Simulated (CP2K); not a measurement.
**PM3 run of C2H7AlFN (SMILES C[N](C)[AlH][F])**

Aim: the vertical electron affinity of C2H7AlFN at PM3, from 2 runs. 

The calculation is run with CP2K 2026.2.

2 further runs of the same task are left out: 2 that didn't finish.

### 1 The structure to begin with

The species is C2H7AlFN (12 atoms), meant as a singlet with charge 0. SMILES: `C[N](C)[AlH][F]`. The shape is that of a PBE0-D4/def2-TZVP optimisation. This is one conformer, not always the lowest.

Bond lengths: C1–N2 1.444 Å, N2–C3 1.443 Å, N2–Al4 1.762 Å, Al4–F5 1.652 Å, C1–H6 1.099 Å, C1–H7 1.099 Å, C1–H8 1.092 Å, C3–H9 1.099 Å, C3–H10 1.094 Å, C3–H11 1.099 Å, Al4–H12 1.571 Å. Some angles: C1–N2–C3 112.9°, C1–N2–Al4 124.3°, C3–N2–Al4 122.8°, N2–Al4–F5 117.5°, N2–C1–H6 111.5°, N2–C1–H7 111.4°, N2–C1–H8 110.7°, N2–C3–H9 111.6°, N2–C3–H10 110.9°, N2–C3–H11 111.6°.

### 2 The energy at PM3

Input file molecule.xyz:

```xyz
12

C     -1.073300    -0.857200     0.284100
N      0.001300     0.053000    -0.034200
C      1.270200    -0.365500     0.510500
Al    -0.191600     1.524000    -0.983900
F     -1.705800     1.880800    -1.540700
H     -1.210900    -0.952600     1.370400
H     -0.876100    -1.864500    -0.108900
H     -2.015000    -0.508000    -0.144300
H      1.235400    -0.438500     1.606600
H      2.059500     0.345400     0.250400
H      1.569500    -1.351000     0.126800
H      1.013800     2.479100    -1.302700
```

Input file molecule.inp:

```
&GLOBAL
    PROJECT molecule
    RUN_TYPE ENERGY
    PRINT_LEVEL MEDIUM
&END GLOBAL
&FORCE_EVAL
    METHOD QS
    &DFT
        &QS
            METHOD PM3
            EPS_DEFAULT 1.0E-10
            &SE
                &COULOMB
                    CUTOFF [angstrom] 50
                    RC_RANGE [angstrom] 0
                &END COULOMB
                &EXCHANGE
                    CUTOFF [angstrom] 50
                    RC_RANGE [angstrom] 0
                &END EXCHANGE
            &END SE
        &END QS
        &POISSON
            PERIODIC NONE
            POISSON_SOLVER ANALYTIC
        &END POISSON
        &SCF
            SCF_GUESS ATOMIC
            EPS_SCF 1.0E-07
            MAX_SCF 80
            &DIAGONALIZATION
                ALGORITHM STANDARD
            &END DIAGONALIZATION
            &MIXING
                METHOD DIRECT_P_MIXING
                ALPHA 0.4
            &END MIXING
        &END SCF
        &PRINT
            &MOMENTS
                PERIODIC F
                REFERENCE COM
                MAX_MOMENT 1
            &END MOMENTS
            &MO ON
                ENERGIES T
                OCCUPATION_NUMBERS T
                NDIGITS 6
                &EACH
                    QS_SCF 0
                &END EACH
                ADD_LAST NUMERIC
            &END MO
            &HIRSHFELD OFF
            &END HIRSHFELD
        &END PRINT
    &END DFT
    &SUBSYS
        &CELL
            ABC 12.1 12.3 11.1
            PERIODIC NONE
        &END CELL
        &TOPOLOGY
            COORD_FILE_NAME molecule.xyz
            COORD_FILE_FORMAT XYZ
            &CENTER_COORDINATES
            &END CENTER_COORDINATES
        &END TOPOLOGY
    &END SUBSYS
&END FORCE_EVAL
```

Launch:

```console
$ OMP_NUM_THREADS=1 cp2k.psmp molecule.inp > molecule.out
```

The program printed (excerpt; [...] marks lines left out):

```text
CP2K| version string:                                       CP2K version 2026.2
[...]
 GLOBAL| Method name                                                        CP2K
[...]
 GLOBAL| Run type                                                         ENERGY
[...]
                             - Atoms:                                         12
[...]
                             - Spherical basis functions:                     27
[...]
 Number of electrons:                                                         30
[...]
     1 P_Mix/Diag. 0.40E+00    0.0     0.83575924       -29.9179814228 -2.99E+01
[...]
    20 DIIS/Diag.  0.95E-07    0.0     0.00000005       -36.7354947633 -1.49E-13
  *** SCF run converged in    20 steps ***
  Core-core repulsion energy [eV]:                           2028.04630431893452
  Core Hamiltonian energy [eV]:                             -1612.55468717784834
  Two-electron integral energy [eV]:                        -2830.23053261241193
  Electronic energy [eV]:                                   -3027.66995348405408
  Total energy [eV]:                                         -999.62364916511979
  Atomic reference energy [eV]:                               995.77156916106230
  Heat of formation [kcal/mol]:                               -88.83108222394003
[...]
 SE_DIPOLE| Moment [Debye]         -1.19219449       2.49836750      -1.80284640
 SE_DIPOLE| Derivative [a.u.]       0.00000000       0.00000000       0.00000000
 ENERGY| Total FORCE_EVAL ( QS ) energy [hartree]            -36.735494763316531
[...]
```

Wall time 0.91 s (1 thread of Intel Xeon 6975P-C (Granite Rapids), shared host); peak memory 0.19 GiB.

### 3 The doublet anion at the same level

molecule.xyz is that of step 2.

Input file molecule.inp:

```
&global
  project_name molecule
  run_type ENERGY
  print_level MEDIUM
&end

&force_eval
  method Quickstep
  &dft
    charge -1
    multiplicity 2
    unrestricted_kohn_sham T
    &qs
      method PM3
      eps_default 1.0E-10
      &se
        &coulomb
          cutoff [angstrom] 50
          rc_range [angstrom] 0
        &end
        &exchange
          cutoff [angstrom] 50
          rc_range [angstrom] 0
        &end
      &end
    &end
    ! no periodic images
    &poisson
      periodic NONE
      poisson_solver ANALYTIC
    &end
    ! self-consistent field
    &scf
      scf_guess ATOMIC
      eps_scf 1.0E-07
      max_scf 100
      added_mos 4
      &diagonalization
        algorithm STANDARD
      &end
      &mixing
        method DIRECT_P_MIXING
        alpha 0.4
      &end
    &end
    ! extra output
    &print
      &moments
        periodic F
        reference COM
        max_moment 1
      &end
      &mo ON
        energies T
        occupation_numbers T
        ndigits 6
        &each
          qs_scf 0
        &end
        add_last NUMERIC
      &end
      &hirshfeld OFF
      &end
    &end
  &end
  ! atoms, cell and kinds
  &subsys
    ! vacuum box
    &cell
      abc [angstrom] 12.1 12.3 11.1
      periodic NONE
    &end
    &topology
      coord_file_name molecule.xyz
      coord_file_format XYZ
      &center_coordinates
      &end
    &end
  &end
&end
```

Launch:

```console
$ OMP_NUM_THREADS=1 cp2k.psmp -i molecule.inp > molecule.out 2>&1
```

The program printed (excerpt; [...] marks lines left out):

```text
CP2K| version string:                                       CP2K version 2026.2
[...]
 GLOBAL| Method name                                                        CP2K
[...]
 GLOBAL| Run type                                                         ENERGY
[...]
                             - Atoms:                                         12
[...]
                             - Spherical basis functions:                     27
[...]
 Number of electrons:                                                         16
[...]
     1 P_Mix/Diag. 0.40E+00    0.0     0.41444814       -30.1197905525 -3.01E+01
[...]
    31 DIIS/Diag.  0.68E-07    0.0     0.00000006       -36.8138564708 -4.97E-14
  *** SCF run converged in    31 steps ***
  Core-core repulsion energy [eV]:                           2028.04630431893452
  Core Hamiltonian energy [eV]:                             -1635.91653045060434
  Two-electron integral energy [eV]:                        -2787.77150707164401
  Electronic energy [eV]:                                   -3029.80228398642657
  Total energy [eV]:                                        -1001.75597966749172
  Atomic reference energy [eV]:                               995.77156916106230
  Heat of formation [kcal/mol]:                              -138.00379566325105
[...]
 SE_DIPOLE| Moment [Debye]         -0.42840545       4.74576227      -3.02094302
 SE_DIPOLE| Derivative [a.u.]       0.00000000       0.00000000       0.00000000
 ENERGY| Total FORCE_EVAL ( QS ) energy [hartree]            -36.813856470814116
[...]
```

It took 0.97 s on 1 thread of Intel Xeon 6975P-C (Granite Rapids), shared host; peak memory 0.18 GiB.

### 4 Results

Level: PM3.

```
                                         quantity            value
                   singlet C2H7AlFN: total energy     -36.73549 Eh
                  singlet C2H7AlFN: dipole moment           3.30 D
                    singlet C2H7AlFN: HOMO energy         -9.43 eV
              singlet C2H7AlFN: heat of formation   -88.8 kcal/mol
                      doublet anion: total energy     -36.81386 Eh
doublet anion: HOMO energy (highest over α and β)         -2.48 eV
 doublet anion: LUMO energy (lowest over α and β)          3.87 eV
                 doublet anion: heat of formation  -138.0 kcal/mol
vertical electron affinity (to the doublet anion)         2.132 eV
```

In words: At fixed nuclei the extra electron is bound by 2.13 eV (206 kJ/mol). A minimal valence basis can't be trusted even for the sign of an electron affinity.
